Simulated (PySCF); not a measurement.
**C3H5SSe (SMILES [CH2]C(=S)C[SeH]): levels of theory compared**

Aim: a comparison of 6 runs (UHF/STO-3G, UHF/def2-SVP, UPBE0/6-31G, UB3LYP/6-31G*, UPBE/def2-SVPD) of C3H5SSe. The job is set up through a Python script.

The calculation is run with PySCF 2.14.0.

## Step 1: The system as given

The species is C3H5SSe (10 atoms), meant as a doublet with charge 0. SMILES: `[CH2]C(=S)C[SeH]`. The shape comes from GFN2-xTB, which is rough for such elements, and wasn't checked as a minimum. This is one conformer, not always the lowest.

Bond lengths: C1–C2 1.341 Å, C2–S3 1.723 Å, C2–C4 1.494 Å, C4–Se5 1.983 Å, C1–H6 1.078 Å, C1–H7 1.074 Å, C4–H8 1.091 Å, C4–H9 1.091 Å, Se5–H10 1.450 Å. Some angles: C1–C2–S3 121.8°, C1–C2–C4 121.8°, S3–C2–C4 116.4°, C2–C4–Se5 112.0°, C2–C1–H6 121.3°, C2–C1–H7 121.4°, C2–C4–H8 111.6°, C2–C4–H9 111.4°, Se5–C4–H8 104.5°, Se5–C4–H9 107.0°.

## Step 2: Energy and forces at UHF/STO-3G (run 1)

Input file input.xyz:

```xyz
10
C3H5SSe
C      1.173210    -0.223260     0.905120
C      0.219280    -0.723490     0.105700
S      0.389340    -2.255450    -0.663430
C     -1.046910     0.020380    -0.170260
Se    -0.875610     1.222480    -1.737950
H      1.053810     0.732910     1.387630
H      2.080030    -0.765150     1.100770
H     -1.860910    -0.656570    -0.433430
H     -1.337360     0.641850     0.678370
H      0.205130     2.006310    -1.172510
```

Input file calc.py:

```python
from pyscf import gto

mol = gto.M(
    atom='input.xyz',
    basis='sto-3g',
    max_memory=1860,
    spin=1,
    verbose=3,
    charge=0,
)

mf = mol.UHF()
mf.conv_tol = 1e-10
mf.kernel()
if not mf.converged:
    mf = mf.newton().run(mf.mo_coeff, mf.mo_occ)

etot = mf.e_tot
print('E(%s) = %.9f' % ('HF', etot))
grad = mf.nuc_grad_method().kernel()
mf.analyze()
```

Run with:

```sh
$ OMP_NUM_THREADS=1 python calc.py
```

The program printed:

```text
converged SCF energy = -2881.80674400863  <S^2> = 1.0730907  2S+1 = 2.3005136
E(HF) = -2881.806744009
--------------- UHF gradients ---------------
         x                y                z
0 C    -0.0229467503    -0.0185449439    -0.0239229899
1 C     0.0151810146     0.0356251314     0.0235382831
2 S    -0.0054830871     0.0092294777     0.0029682491
3 C     0.0200802084    -0.0336013259     0.0154351617
4 Se    -0.0020934797     0.0037770492    -0.0095984407
5 H    -0.0020188091    -0.0038454130    -0.0035565932
6 H    -0.0064683443     0.0017120981    -0.0018834596
7 H    -0.0028489028    -0.0024875978    -0.0059446888
8 H     0.0023406119     0.0049169935     0.0012314265
9 H     0.0042575385     0.0032185308     0.0017330518
----------------------------------------------
**** MO energy ****
                             alpha | beta                alpha | beta
MO #1   energy= -455.597592944756  | -455.597778356634  occ= 1 | 1
MO #2   energy= -90.7143187220766  | -90.7050238976021  occ= 1 | 1
MO #3   energy= -58.7616039301672  | -58.7617730179854  occ= 1 | 1
MO #4   energy= -53.4763868887034  | -53.4767400136023  occ= 1 | 1
MO #5   energy= -53.4755439589797  | -53.4758655513387  occ= 1 | 1
MO #6   energy= -53.4740695081393  | -53.4741523049042  occ= 1 | 1
MO #7   energy= -11.0681573616431  | -11.0649360081956  occ= 1 | 1
MO #8   energy= -11.037449370201   | -11.0463556942164  occ= 1 | 1
MO #9   energy= -11.0261968166285  | -11.0159208034217  occ= 1 | 1
MO #10  energy= -8.62748944385225  | -8.61410171058928  occ= 1 | 1
[... 33 lines of this table left out ...]
MO #44  energy= 0.698731536950129  | 0.704042540559609  occ= 0 | 0
MO #45  energy= 0.721617535066361  | 0.729473251972646  occ= 0 | 0
MO #46  energy= 0.896281194300538  | 0.898924937479874  occ= 0 | 0
MO #47  energy= 0.988202045496098  | 0.98895828838355   occ= 0 | 0

To work with the spin densities directly, `use mulliken_meta_spin()` only printing them here.

 ** Mulliken spin pop alpha/beta on meta-lowdin orthogonal AOs **
 ** Mulliken Spin Density (per atom)  **
spin density of  0 C =      0.79980
spin density of  1 C =     -0.69795
spin density of  2 S =      0.98299
spin density of  3 C =      0.09522
spin density of  4 Se =     -0.06748
spin density of  5 H =     -0.04727
spin density of  6 H =     -0.04631
spin density of  7 H =     -0.01095
spin density of  8 H =     -0.01134
spin density of  9 H =      0.00329
 ** Mulliken pop alpha/beta on meta-lowdin orthogonal AOs **
 ** Mulliken atomic charges   ( Nelec_alpha | Nelec_beta ) **
charge of  0C =     -0.07971  (     3.43975      2.63995 )
charge of  1C =     -0.08463  (     2.69334      3.39129 )
charge of  2S =      0.09255  (     8.44522      7.46223 )
charge of  3C =     -0.10799  (     3.10160      3.00639 )
charge of  4Se =      0.04930  (    16.94161     17.00909 )
charge of  5H =      0.03596  (     0.45839      0.50565 )
charge of  6H =      0.04283  (     0.45543      0.50174 )
charge of  7H =      0.04848  (     0.47029      0.48124 )
charge of  8H =      0.04005  (     0.47431      0.48564 )
charge of  9H =     -0.03684  (     0.52007      0.51678 )
Dipole moment(X, Y, Z, Debye):  0.59493,  0.29488,  1.71420
```

Run time: 3.6 s. Hardware: 1 thread of Intel Xeon Platinum 8488C (Sapphire Rapids), shared host; peak memory 0.12 GiB.

## Step 3: Energy and forces at UHF/def2-SVP (run 2)

Input file job.py:

```python
import pyscf.grad
from pyscf import gto, scf

molecule = gto.M(
    atom='''
C      1.173210    -0.223260     0.905120
C      0.219280    -0.723490     0.105700
S      0.389340    -2.255450    -0.663430
C     -1.046910     0.020380    -0.170260
Se    -0.875610     1.222480    -1.737950
H      1.053810     0.732910     1.387630
H      2.080030    -0.765150     1.100770
H     -1.860910    -0.656570    -0.433430
H     -1.337360     0.641850     0.678370
H      0.205130     2.006310    -1.172510
''',
    max_memory=1860,
    basis='def2-svp',
    verbose=3,
    spin=1,
)

myscf = scf.UHF(molecule)
myscf.conv_tol = 1e-10
myscf.kernel()
if not myscf.converged:
    myscf = myscf.newton().run(myscf.mo_coeff, myscf.mo_occ)

e_tot = myscf.e_tot
print('E(%s) = %.9f' % ('HF', e_tot))
grad = myscf.Gradients().kernel()
dip = myscf.dip_moment()
pop, q = myscf.mulliken_pop()
```

Run with:

```sh
$ OMP_NUM_THREADS=1 python job.py
```

The program printed:

```text
converged SCF energy = -2913.33802317349  <S^2> = 0.9576317  2S+1 = 2.1978459
E(HF) = -2913.338023173
--------------- UHF gradients ---------------
         x                y                z
0 C    -0.0194814544    -0.0082140329    -0.0176043263
1 C     0.0226442417     0.0210488707     0.0211252907
2 S    -0.0058243441     0.0014829780    -0.0016183582
3 C     0.0056370805    -0.0134831304     0.0018696330
4 Se     0.0036021879     0.0034607654    -0.0006987524
5 H     0.0006781689    -0.0043307709    -0.0022188513
6 H    -0.0044226945     0.0025260961    -0.0001135250
7 H    -0.0027052183    -0.0030889801    -0.0024914317
8 H     0.0014187543     0.0026689398     0.0019441730
9 H    -0.0015467220    -0.0020707357    -0.0001938516
----------------------------------------------
Dipole moment(X, Y, Z, Debye):  0.43043,  1.15618,  2.11879
 ** Mulliken pop       alpha | beta **
pop of  0 C 1s        0.99480 | 0.99489
pop of  0 C 2s        0.45444 | 0.41974
pop of  0 C 3s        0.17690 | 0.06249
pop of  0 C 2px       0.39475 | 0.30894
pop of  0 C 2py       0.38402 | 0.29653
pop of  0 C 2pz       0.41437 | 0.19411
pop of  0 C 3px       0.15874 | 0.09256
pop of  0 C 3py       0.16290 | 0.08914
pop of  0 C 3pz       0.24307 | 0.07065
pop of  0 C 3dxy      0.00397 | 0.00492
pop of  0 C 3dyz      0.00203 | 0.00310
pop of  0 C 3dz^2     0.00202 | 0.00394
pop of  0 C 3dxz      0.00240 | 0.00368
pop of  0 C 3dx2-y2    0.00389 | 0.00413
pop of  1 C 1s        0.99496 | 0.99497
pop of  1 C 2s        0.44034 | 0.47742
pop of  1 C 3s        0.09099 | 0.16426
pop of  1 C 2px       0.32689 | 0.39170
pop of  1 C 2py       0.29174 | 0.36873
pop of  1 C 2pz       0.22843 | 0.39549
pop of  1 C 3px       0.13450 | 0.20096
pop of  1 C 3py       0.13154 | 0.20495
pop of  1 C 3pz       0.11534 | 0.26668
pop of  1 C 3dxy      0.00899 | 0.00718
pop of  1 C 3dyz      0.00543 | 0.00440
pop of  1 C 3dz^2     0.00710 | 0.00165
pop of  1 C 3dxz      0.00524 | 0.00423
[... 78 lines of this table left out ...]
pop of  7 H 2py       0.00492 | 0.00486
pop of  7 H 2pz       0.00211 | 0.00201
pop of  8 H 1s        0.37223 | 0.37903
pop of  8 H 2s        0.06855 | 0.07159
pop of  8 H 2px       0.00216 | 0.00210
pop of  8 H 2py       0.00431 | 0.00417
pop of  8 H 2pz       0.00624 | 0.00615
pop of  9 H 1s        0.35591 | 0.35432
pop of  9 H 2s        0.11846 | 0.11836
pop of  9 H 2px       0.00651 | 0.00642
pop of  9 H 2py       0.00401 | 0.00411
pop of  9 H 2pz       0.00263 | 0.00265
In total            37.00000 | 36.00000
 ** Mulliken atomic charges   ( Nelec_alpha | Nelec_beta ) **
charge of  0C =      0.05288  (     3.39830      2.54882 )
charge of  1C =     -0.27791  (     2.78854      3.48936 )
charge of  2S =     -0.00190  (     8.47275      7.52915 )
charge of  3C =     -0.06641  (     3.08145      2.98496 )
charge of  4Se =     -0.03704  (    16.99127     17.04578 )
charge of  5H =      0.05721  (     0.44230      0.50049 )
charge of  6H =      0.07081  (     0.43532      0.49387 )
charge of  7H =      0.09228  (     0.44907      0.45865 )
charge of  8H =      0.08347  (     0.45348      0.46304 )
charge of  9H =      0.02661  (     0.48752      0.48586 )
```

Wall time 19 s (1 thread of Intel Xeon Platinum 8488C (Sapphire Rapids), shared host); peak memory 0.3 GiB.

Runs 3 to 5 aren't shown in full; the table further down has their settings and results.

## Step 4: Energy and gradient at UPBE/def2-SVPD (run 6)

Input file run.py:

```python
# [CH2]C(=S)C[SeH]
from pyscf import gto, dft

mol = gto.Mole()
mol.atom = '''
C      2.217046    -0.421900     1.710429
C      0.414379    -1.367198     0.199744
S      0.735746    -4.262183    -1.253701
C     -1.978373     0.038513    -0.321745
Se    -1.654663     2.310152    -3.284250
H      1.991412     1.384999     2.622241
H      3.930687    -1.445924     2.080154
H     -3.516610    -1.240737    -0.819064
H     -2.527244     1.212921     1.281934
H      0.387640     3.791376    -2.215723
'''
mol.spin = 1
mol.basis = 'def2-svpd'
mol.verbose = 4
mol.max_memory = 1860
mol.charge = 0
mol.unit = 'bohr'
mol.build()

mf = dft.UKS(mol, xc='pbe')
mf.conv_tol = 1e-10
mf.grids.level = 5
mf.kernel()
if not mf.converged:
    mf = mf.newton().run(mf.mo_coeff, mf.mo_occ)

e_tot = mf.e_tot
print('E(%s) = %.9f' % ('PBE', e_tot))
grad = mf.nuc_grad_method().kernel()
dip = mf.dip_moment()
pop, q = mf.mulliken_pop()
```

Run with:

```sh
$ OMP_NUM_THREADS=1 python run.py
```

The program printed:

```text
PySCF version 2.14.0

[... 131 lines left out ...]
converged SCF energy = -2915.83228774625  <S^2> = 0.76115656  2S+1 = 2.0111256
[... 2 lines left out ...]
******** <class 'pyscf.grad.uks.Gradients'> for <class 'pyscf.dft.uks.UKS'> ********
unit = Eh/Bohr
grid_response = False
--------------- UKS gradients ---------------
         x                y                z
0 C    -0.0155139536    -0.0066753304    -0.0150680483
1 C     0.0252145464     0.0178817897     0.0235544397
2 S    -0.0051947332     0.0057029486     0.0015353840
[... 6 lines of this table left out ...]
9 H    -0.0118494347    -0.0078882508    -0.0067670635
----------------------------------------------
Dipole moment(X, Y, Z, Debye):  0.20616,  1.73784,  1.96602
 ** Mulliken pop       alpha | beta **
pop of  0 C 1s        0.99168 | 0.99169
pop of  0 C 2s        0.48519 | 0.47288
pop of  0 C 3s        0.17013 | 0.09617
[... 165 lines of this table left out ...]
In total            37.00000 | 36.00000
 ** Mulliken atomic charges   ( Nelec_alpha | Nelec_beta ) **
charge of  0C =      0.58844  (     2.95977      2.45178 )
charge of  1C =     -0.52821  (     3.16351      3.36470 )
charge of  2S =     -0.42275  (     8.58461      7.83814 )
[... 6 lines of this table left out ...]
charge of  9H =      0.12755  (     0.43668      0.43577 )
```

Wall time 2.3 min (1 thread of Intel Xeon Platinum 8488C (Sapphire Rapids), shared host); peak memory 2.2 GiB.

## Step 5: Overview of the runs

| run | level | integration grid | Cartesian functions | energy (Eh) | dipole moment (D) | HOMO energy (eV) | LUMO energy (eV) | wall time |
| --- | --- | --- | --- | --- | --- | --- | --- | --- |
| 1 | UHF/STO-3G | – | no | -2881.806744 | 1.84 | -6.38 | 5.58 | 3.6 s |
| 2 | UHF/def2-SVP | – | no | -2913.338023 | 2.45 | -9.21 | 0.77 | 19 s |
| 3 | UPBE0/6-31G | 5 | no | -2916.003252 | 3.22 | -6.55 | -3.95 | 61 s |
| 4 | UB3LYP/6-31G* (spherical functions) | 5 | no | -2916.739572 | 2.87 | -6.21 | -4.08 | 82 s |
| 5 | UB3LYP/6-31G* (Cartesian functions) | 5 | yes | -2916.752176 | 2.87 | -6.22 | -4.08 | 89 s |
| 6 | UPBE/def2-SVPD | 5 | no | -2915.832288 | 2.63 | -5.42 | -5.06 | 2.3 min |

## Step 6: What came out

```
                                 quantity           value
                      run 6: total energy  -2915.83229 Eh
                     run 6: dipole moment          2.63 D
run 6: HOMO energy (highest over α and β)        -5.42 eV
 run 6: LUMO energy (lowest over α and β)        -5.06 eV
                              run 6: ⟨S²⟩           0.761
          run 6: largest force on an atom      1.998 eV/Å
```

**Reading.** The dipole moment (its size) runs from 1.84 D (UHF/STO-3G) to 3.22 D (UPBE0/6-31G). The two ends differ in method and basis. Totals of different functionals can't be ranked against each other. In run 1 the basis is minimal, so the values are rough. Spin contamination of the reference: run 1 ⟨S²⟩ = 1.07, run 2 ⟨S²⟩ = 0.96. All runs together took 6.6 min, the longest 2.3 min.
